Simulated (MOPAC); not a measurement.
# CH4BF2O− (SMILES [BH3-]OC(F)F): a chain of runs, part 2 of 4

MOPAC 23.2.5. The steps go on from the part before.

## Step 4: The charge distribution at PM7 (run 3)

mol.mop

```
PM7 BONDS DENSITY VECTORS CHARGE=-1 1SCF AUX(PRECISION=6) T=10M THREADS=1
CH4BF2O charge -1

B     -0.947433 +1    -0.185194 +1    -0.802221 +1
O      0.515960 +1    -0.479496 +1    -0.414600 +1
C      0.923596 +1     0.229410 +1     0.628917 +1
F      1.427865 +1    -0.629238 +1     1.561809 +1
F      2.073968 +1     0.877869 +1     0.285384 +1
H     -1.178432 +1     0.926622 +1    -1.151109 +1
H     -1.228177 +1    -0.850721 +1    -1.745332 +1
H     -1.765803 +1    -0.470360 +1     0.010394 +1
H      0.206923 +1     0.948759 +1     1.115332 +1
```

Started as:

```sh
$ mopac mol.mop
```

mol.out:

```text
MOPAC v23.2.5
PM7 CALCULATION RESULTS

 *  PM7        - The PM7 Hamiltonian to be used
 *
 *
 *
 *                 CHARGE ON SYSTEM = -1
 *
 *
 *
 *  1SCF       - DO 1 SCF AND THEN STOP
 *  THREADS=1  - MULTI-THREADING NOT USED
 *  AUX        - OUTPUT AUXILIARY INFORMATION
 *  VECTORS    - FINAL EIGENVECTORS TO BE PRINTED
 *  DENSITY    - FINAL DENSITY MATRIX TO BE PRINTED
 *  BONDS      - FINAL BOND-ORDER MATRIX TO BE PRINTED
PM7 BONDS DENSITY VECTORS CHARGE=-1 1SCF AUX(PRECISION=6) T=10M THREADS=1
 CH4BF2O charge -1

   ATOM   CHEMICAL          X               Y               Z
  NUMBER   SYMBOL      (ANGSTROMS)     (ANGSTROMS)     (ANGSTROMS)

     1       B         -0.94743300  *  -0.18519400  *  -0.80222100  *
     2       O          0.51596000  *  -0.47949600  *  -0.41460000  *
     3       C          0.92359600  *   0.22941000  *   0.62891700  *
     4       F          1.42786500  *  -0.62923800  *   1.56180900  *
     5       F          2.07396800  *   0.87786900  *   0.28538400  *
     6       H         -1.17843200  *   0.92662200  *  -1.15110900  *
     7       H         -1.22817700  *  -0.85072100  *  -1.74533200  *
     8       H         -1.76580300  *  -0.47036000  *   0.01039400  *
     9       H          0.20692300  *   0.94875900  *   1.11533200  *

          CARTESIAN COORDINATES

    NO.       ATOM           X           Y           Z

     1         B         -0.9474     -0.1852     -0.8022
     2         O          0.5160     -0.4795     -0.4146
     3         C          0.9236      0.2294      0.6289
     4         F          1.4279     -0.6292      1.5618
     5         F          2.0740      0.8779      0.2854
     6         H         -1.1784      0.9266     -1.1511
     7         H         -1.2282     -0.8507     -1.7453
     8         H         -1.7658     -0.4704      0.0104
     9         H          0.2069      0.9488      1.1153

           Empirical Formula: C H4 O B F2  =     9 atoms

      MOLECULAR POINT GROUP   :   Cs

      RHF CALCULATION, NO. OF DOUBLY OCCUPIED LEVELS = 16

 -------------------------------------------------------------------------------
 PM7 BONDS DENSITY VECTORS CHARGE=-1 1SCF AUX(PRECISION=6) T=10M THREADS=1
 CH4BF2O charge -1

     1SCF WAS SPECIFIED, SO BFGS WAS NOT USED
     SCF FIELD WAS ACHIEVED

                              PM7 CALCULATION

          FINAL HEAT OF FORMATION =       -222.75561 KCAL/MOL =    -932.00946 KJ/MOL

          COSMO AREA              =        106.19 SQUARE ANGSTROMS
          COSMO VOLUME            =         89.10 CUBIC ANGSTROMS

          IONIZATION POTENTIAL    =          5.217971 EV
          HOMO LUMO ENERGIES (EV) =         -5.218  6.618
          NO. OF FILLED LEVELS    =         16
          MOLECULAR WEIGHT        =         80.8488         POINT GROUP:  Cs

          MOLECULAR DIMENSIONS (Angstroms)

            Atom       Atom       Distance
            H     7    F     4     4.24745
            H     8    F     5     3.07004
            F     4    H     9     1.76662

          SCF CALCULATIONS        =          1

          WALL-CLOCK TIME         =      0.016 SECONDS
          COMPUTATION TIME        =      0.013 SECONDS

   ATOM   CHEMICAL          X               Y               Z
  NUMBER   SYMBOL      (ANGSTROMS)     (ANGSTROMS)     (ANGSTROMS)

     1       B         -0.94743300  *  -0.18519400  *  -0.80222100  *
     2       O          0.51596000  *  -0.47949600  *  -0.41460000  *
     3       C          0.92359600  *   0.22941000  *   0.62891700  *
     4       F          1.42786500  *  -0.62923800  *   1.56180900  *
     5       F          2.07396800  *   0.87786900  *   0.28538400  *
     6       H         -1.17843200  *   0.92662200  *  -1.15110900  *
     7       H         -1.22817700  *  -0.85072100  *  -1.74533200  *
     8       H         -1.76580300  *  -0.47036000  *   0.01039400  *
     9       H          0.20692300  *   0.94875900  *   1.11533200  *

                             CARTESIAN COORDINATES

   1    B       -0.947433000    -0.185194000    -0.802221000
   2    O        0.515960000    -0.479496000    -0.414600000
   3    C        0.923596000     0.229410000     0.628917000
   4    F        1.427865000    -0.629238000     1.561809000
   5    F        2.073968000     0.877869000     0.285384000
   6    H       -1.178432000     0.926622000    -1.151109000
   7    H       -1.228177000    -0.850721000    -1.745332000
   8    H       -1.765803000    -0.470360000     0.010394000
   9    H        0.206923000     0.948759000     1.115332000

           Empirical Formula: C H4 O B F2  =     9 atoms

      MOLECULAR POINT GROUP   :   Cs

                EIGENVECTORS

   Root No.       8         9        10        11        12        13        14        15

                 3 a"      6 a'      4 a"      7 a'      8 a'      5 a"      9 a'     10 a'

               -11.179   -11.154   -10.458   -10.340    -9.341    -7.770    -7.183    -5.815

  S   B    1   -0.0033    0.4305   -0.0003   -0.0998   -0.2006   -0.0003   -0.0381    0.0007
  Px  B    1   -0.0038   -0.1291    0.0156   -0.0136    0.3671    0.1642   -0.2596   -0.1459
  Py  B    1   -0.0114    0.0288    0.0378    0.1041   -0.0924    0.3882   -0.1213    0.4883
  Pz  B    1    0.0097   -0.0313   -0.0311    0.1164    0.0750   -0.3291   -0.2712    0.5027
  S   O    2    0.0009   -0.1257   -0.0005   -0.1166    0.0304    0.0007    0.1789    0.1335
  Px  O    2   -0.0133   -0.2683    0.0470    0.0259   -0.3277    0.2089    0.5577    0.1473
  Py  O    2   -0.0366    0.0818    0.1107    0.2251   -0.0686    0.4851   -0.3892   -0.1995
  Pz  O    2    0.0309   -0.0380   -0.0915    0.2796   -0.2468   -0.4118   -0.1767   -0.1591
  S   C    3   -0.0002    0.0259    0.0002    0.0421    0.0494   -0.0000    0.0875   -0.0789
  Px  C    3   -0.0016   -0.0130    0.0602   -0.2602   -0.0963   -0.0044   -0.1290    0.0580
  Py  C    3   -0.0042   -0.0032    0.1436    0.0202    0.2037   -0.0100    0.1607    0.0761
  Pz  C    3    0.0035   -0.0106   -0.1220   -0.1063    0.1917    0.0089    0.1244    0.1194
  S   F    4    0.0020    0.0002    0.0319    0.0299    0.0001   -0.0009   -0.0005   -0.0034
  Px  F    4    0.1359    0.2114   -0.4337    0.5557    0.1046   -0.0915    0.1270   -0.0186
  Py  F    4   -0.4786   -0.1928   -0.4373    0.0566   -0.2487    0.1232   -0.1743   -0.0302
  Pz  F    4   -0.4970   -0.3055    0.2915    0.1933   -0.2705   -0.1888    0.0449   -0.0475
  S   F    5   -0.0020    0.0001   -0.0316    0.0302    0.0001    0.0009   -0.0005   -0.0033
  Px  F    5   -0.1379    0.1379    0.0461    0.4964    0.0932    0.2016    0.1979   -0.0201
  Py  F    5    0.4847   -0.3499   -0.4790   -0.0766   -0.2751    0.1332   -0.0083   -0.0326
  Pz  F    5    0.4988   -0.1589    0.4864    0.3056   -0.2478   -0.0289   -0.0957   -0.0456
  S   H    6   -0.0088    0.3490    0.0219   -0.0389   -0.2697    0.2698   -0.0034    0.2530
  S   H    7   -0.0026    0.3348   -0.0004   -0.1547   -0.2192    0.0029    0.1995   -0.4655
  S   H    8    0.0035    0.3485   -0.0222   -0.0401   -0.2694   -0.2722    0.0001    0.2447
  S   H    9   -0.0004    0.0451    0.0007    0.1321    0.2489    0.0004    0.3389    0.0755

   Root No.      16        17        18        19        20        21        22        23

                 6 a"     11 a'      7 a"     12 a'     13 a'      8 a"     14 a'     15 a'

                -5.218     6.618     7.578     7.767     8.567     8.911     8.919     9.645

  S   B    1    0.0002    0.1337    0.0000   -0.0495    0.0225   -0.0021    0.0163   -0.0292
  Px  B    1   -0.1690    0.5941   -0.0208   -0.3615    0.1319   -0.1813   -0.1345    0.3200
  Py  B    1   -0.3953   -0.0830   -0.0507    0.0437    0.1870   -0.4993    0.2872   -0.1609
  Pz  B    1    0.3364    0.2006    0.0425   -0.1307    0.2860    0.3450    0.3965   -0.0290
  S   O    2    0.0003   -0.2146   -0.0002    0.1530    0.0690    0.0006   -0.0039    0.0823
  Px  O    2    0.1929    0.1979   -0.0744   -0.2350    0.1126    0.0269    0.0248    0.2961
  Py  O    2    0.4529   -0.2082   -0.1752    0.1440    0.1897    0.0840   -0.1066    0.1532
  Pz  O    2   -0.3836   -0.1465    0.1485    0.0532    0.2809   -0.0435   -0.1319    0.3302
  S   C    3   -0.0002    0.3818   -0.0018    0.3566   -0.3137   -0.0234    0.1920   -0.1254
  Px  C    3    0.0233    0.2296    0.2504    0.4081    0.4457    0.0122   -0.3252   -0.1810
  Py  C    3    0.0544   -0.1643    0.5871    0.1311   -0.0056   -0.0833    0.1395    0.4389
  Pz  C    3   -0.0456   -0.0797   -0.4983    0.3572    0.2187    0.0543    0.0169    0.4271
  S   F    4    0.0099   -0.0471    0.0850   -0.0645   -0.0260   -0.0116    0.0174    0.0183
  Px  F    4   -0.0701    0.0694   -0.1969    0.0671   -0.0142    0.0191    0.0121   -0.0115
  Py  F    4    0.0731   -0.1471    0.1916   -0.2370   -0.0666   -0.0234    0.0282    0.0053
  Pz  F    4   -0.1083    0.2133   -0.2305    0.1959    0.0395    0.0290   -0.0429   -0.1011
  S   F    5   -0.0099   -0.0474   -0.0845   -0.0650   -0.0260    0.0069    0.0196    0.0184
  Px  F    5    0.1304    0.2047    0.3313    0.2379    0.0338   -0.0309   -0.0271   -0.0504
  Py  F    5    0.0683    0.1668    0.1252    0.1574    0.0451   -0.0066   -0.0480   -0.0852
  Pz  F    5   -0.0119   -0.0523   -0.0380   -0.1376   -0.0551    0.0014    0.0202   -0.0245
  S   H    6   -0.3603    0.1179    0.0748   -0.0508   -0.1393    0.5622   -0.2002    0.1812
  S   H    7   -0.0042    0.0748    0.0005   -0.1046    0.4264   -0.0529    0.4830   -0.0276
  S   H    8    0.3649    0.1176   -0.0750   -0.0511   -0.1326   -0.5043   -0.3229    0.1789
  S   H    9   -0.0001   -0.1343    0.0012   -0.2885    0.3943    0.0497   -0.4070   -0.3641

              NET ATOMIC CHARGES AND DIPOLE CONTRIBUTIONS

  ATOM NO.   TYPE          CHARGE      No. of ELECS.   s-Pop       p-Pop
    1          B          -0.647104        3.6471     0.60445     3.04266
    2          O          -0.512505        6.5125     1.83440     4.67810
    3          C           0.548803        3.4512     1.14672     2.30448
    4          F          -0.328253        7.3283     1.96988     5.35838
    5          F          -0.328201        7.3282     1.96988     5.35833
    6          H           0.037861        0.9621     0.96214
    7          H           0.075831        0.9242     0.92417
    8          H           0.038082        0.9619     0.96192
    9          H           0.115485        0.8845     0.88452
 DIPOLE           X         Y         Z       TOTAL
 POINT-CHG.     1.975     2.171     3.553     4.608
 HYBRID         0.823    -0.274     0.091     0.872
 SUM            2.797     1.897     3.644     4.970

                     DENSITY MATRIX IS

               S  B  1   PX  B  1   PY  B  1   PZ  B  1    S  O  2   PX  O  2
 ------------------------------------------------------------------------------
  S  B    1   0.604447
 PX  B    1  -0.144359   0.689520
 PY  B    1   0.029029   0.077195   1.191254
 PZ  B    1  -0.038079  -0.157541   0.048194   1.161883
  S  O    2   0.143667   0.292191  -0.047179   0.091237   1.834405
 PX  O    2  -0.337824  -0.604047   0.118100  -0.208921   0.106746   1.541628
 PY  O    2   0.087522   0.197586   0.058161   0.062459  -0.186520  -0.005891
 PZ  O    2  -0.066334  -0.114842   0.022456   0.058027  -0.166969  -0.169265
  S  C    3   0.010057   0.008439  -0.026391  -0.026783   0.116251   0.168208
 PX  C    3  -0.039895  -0.052058   0.001814  -0.022797  -0.060591   0.160713
 PY  C    3   0.004004   0.044196   0.002609   0.028758  -0.176835  -0.061933
 PZ  C    3  -0.015257   0.027570   0.007143   0.019880  -0.239705  -0.198181
  S  F    4   0.005195   0.008577   0.000505   0.005071   0.000398  -0.004758
 PX  F    4  -0.009107  -0.020833  -0.000669  -0.009039   0.012886  -0.016228
 PY  F    4   0.015770   0.024692   0.002781   0.013082   0.018197  -0.013360
 PZ  F    4  -0.031159  -0.068417   0.000858  -0.029746   0.041645   0.027393
  S  F    5   0.005222   0.008697   0.000645   0.004958   0.000365  -0.031290
 PX  F    5  -0.026491  -0.052777   0.002447  -0.027841   0.018256   0.107056
 PY  F    5  -0.024534  -0.052096   0.003070  -0.024927   0.030414   0.071634
 PZ  F    5   0.002938  -0.002910   0.001955   0.001311   0.031333  -0.023382
  S  H    6   0.478277  -0.115282   0.806874  -0.225625   0.028303  -0.056901
  S  H    7   0.459881  -0.161819  -0.489376  -0.670628  -0.013444  -0.072949
  S  H    8   0.478158  -0.541303  -0.206071   0.616364   0.027923  -0.015622
  S  H    9   0.009722  -0.012086   0.021227   0.019020   0.031489   0.067781

              PY  O  2   PZ  O  2    S  C  3   PX  C  3   PY  C  3   PZ  C  3
 ------------------------------------------------------------------------------
 PY  O    2   1.654602
 PZ  O    2  -0.251625   1.481870
  S  C    3   0.257088   0.388966   1.146716
 PX  C    3  -0.119297  -0.266131  -0.105837   0.761390
 PY  C    3   0.011708  -0.500298   0.087314  -0.068911   0.780075
 PZ  C    3  -0.529147  -0.316877   0.049546  -0.036099   0.092495   0.763016
  S  F    4   0.038692  -0.026366   0.063460   0.073094  -0.121787   0.119509
 PX  F    4  -0.051213   0.092385  -0.117282   0.027934   0.246284  -0.219422
 PY  F    4   0.107831  -0.035652   0.229731   0.245174  -0.228496   0.362931
 PZ  F    4  -0.046571   0.147054  -0.286942  -0.242778   0.396083  -0.267592
  S  F    5  -0.023347   0.026155   0.063459   0.159550   0.079847  -0.051282
 PX  F    5   0.134768  -0.058512  -0.307819  -0.519383  -0.336610   0.225986
 PY  F    5   0.067768   0.013526  -0.214727  -0.369900  -0.045339   0.094976
 PZ  F    5   0.037005   0.063369   0.089469   0.208735   0.079106   0.096426
  S  H    6  -0.054641   0.016387  -0.019939  -0.004647  -0.020188   0.012888
  S  H    7   0.014781  -0.018296   0.060401  -0.024373  -0.034481  -0.052649
  S  H    8   0.043883  -0.066479  -0.019210   0.010109   0.014496  -0.017221
  S  H    9  -0.105820  -0.090616   0.621457  -0.452687   0.477472   0.334572

               S  F  4   PX  F  4   PY  F  4   PZ  F  4    S  F  5   PX  F  5
 ------------------------------------------------------------------------------
  S  F    4   1.969876
 PX  F    4   0.048391   1.902121
 PY  F    4  -0.082193   0.126124   1.759369
 PZ  F    4   0.092530  -0.147980   0.254085   1.696886
  S  F    5  -0.001017  -0.019049  -0.016775   0.013769   1.969876
 PX  F    5  -0.002539   0.071764   0.051115  -0.041288   0.111454   1.572600
 PY  F    5   0.021725   0.005766   0.084991  -0.099728   0.064906  -0.240907
 PZ  F    5  -0.018842   0.008091  -0.074200   0.059760  -0.032041   0.114513
  S  H    6  -0.001045   0.002364  -0.000022  -0.002570   0.004286  -0.025112
  S  H    7  -0.000386   0.004435   0.000496   0.009625  -0.000340   0.006830
  S  H    8   0.004295  -0.012657   0.015019  -0.021135  -0.001077   0.001116
  S  H    9  -0.000800   0.068625  -0.095007   0.028168  -0.000801   0.108945

              PY  F  5   PZ  F  5    S  H  6    S  H  7    S  H  8    S  H  9
 ------------------------------------------------------------------------------
 PY  F    5   1.840063
 PZ  F    5   0.073036   1.945662
  S  H    6  -0.013996   0.003299   0.962139
  S  H    7   0.006459   0.004527   0.162571   0.924169
  S  H    8  -0.003210   0.000296   0.136997   0.162333   0.961918
  S  H    9  -0.000901  -0.051515   0.014953  -0.008962   0.014292   0.884515

          ATOMIC ORBITAL ELECTRON POPULATIONS

     Atom    s        px        py        pz
    1  B   0.60445   0.68952   1.19125   1.16188
    2  O   1.83440   1.54163   1.65460   1.48187
    3  C   1.14672   0.76139   0.78008   0.76302
    4  F   1.96988   1.90212   1.75937   1.69689
    5  F   1.96988   1.57260   1.84006   1.94566
    6  H   0.96214
    7  H   0.92417
    8  H   0.96192
    9  H   0.88452

          BONDING CONTRIBUTION OF EACH M.O.

  0.2274  0.1648  1.1697  1.2552  1.3320  1.1629  0.8004  0.0310  1.3577  0.3828
  0.7461  1.4471  1.0338  1.2304  1.6525  1.2055 -1.8143 -1.8848 -1.9627 -1.9636
 -2.1166 -2.0602 -1.9207 -1.4760

            (VALENCIES)   BOND ORDERS

     1  B     (3.572)     6  H 0.944     8  H 0.944     7  H 0.927     2  O 0.729     3  C 0.011

     2  O     (2.018)     3  C 1.136     1  B 0.729     4  F 0.053     5  F 0.053     9  H 0.025

     3  C     (3.745)     2  O 1.136     9  H 0.931     5  F 0.829     4  F 0.828     1  B 0.011

     4  F     (0.943)     3  C 0.828     2  O 0.053     5  F 0.037     9  H 0.015

     5  F     (0.943)     3  C 0.829     2  O 0.053     4  F 0.037     9  H 0.015

     6  H     (0.999)     1  B 0.944     7  H 0.026     8  H 0.019

     7  H     (0.994)     1  B 0.927     6  H 0.026     8  H 0.026

     8  H     (0.999)     1  B 0.944     7  H 0.026     6  H 0.019

     9  H     (0.987)     3  C 0.931     2  O 0.025     4  F 0.015     5  F 0.015

 *                    *
 * JOB ENDED NORMALLY *
 *                    *

 TOTAL JOB TIME:             0.03 SECONDS

 == MOPAC DONE ==
```

It took 0.04 s on 1 thread of Arm Neoverse N1, shared host.

Atomic charges (e):

```csv
atom,program's own
B1,-0.647
O2,-0.513
C3,+0.549
F4,-0.328
F5,-0.328
H6,+0.038
H7,+0.076
H8,+0.038
H9,+0.115
```

(Part 2 of 4 ends here.)
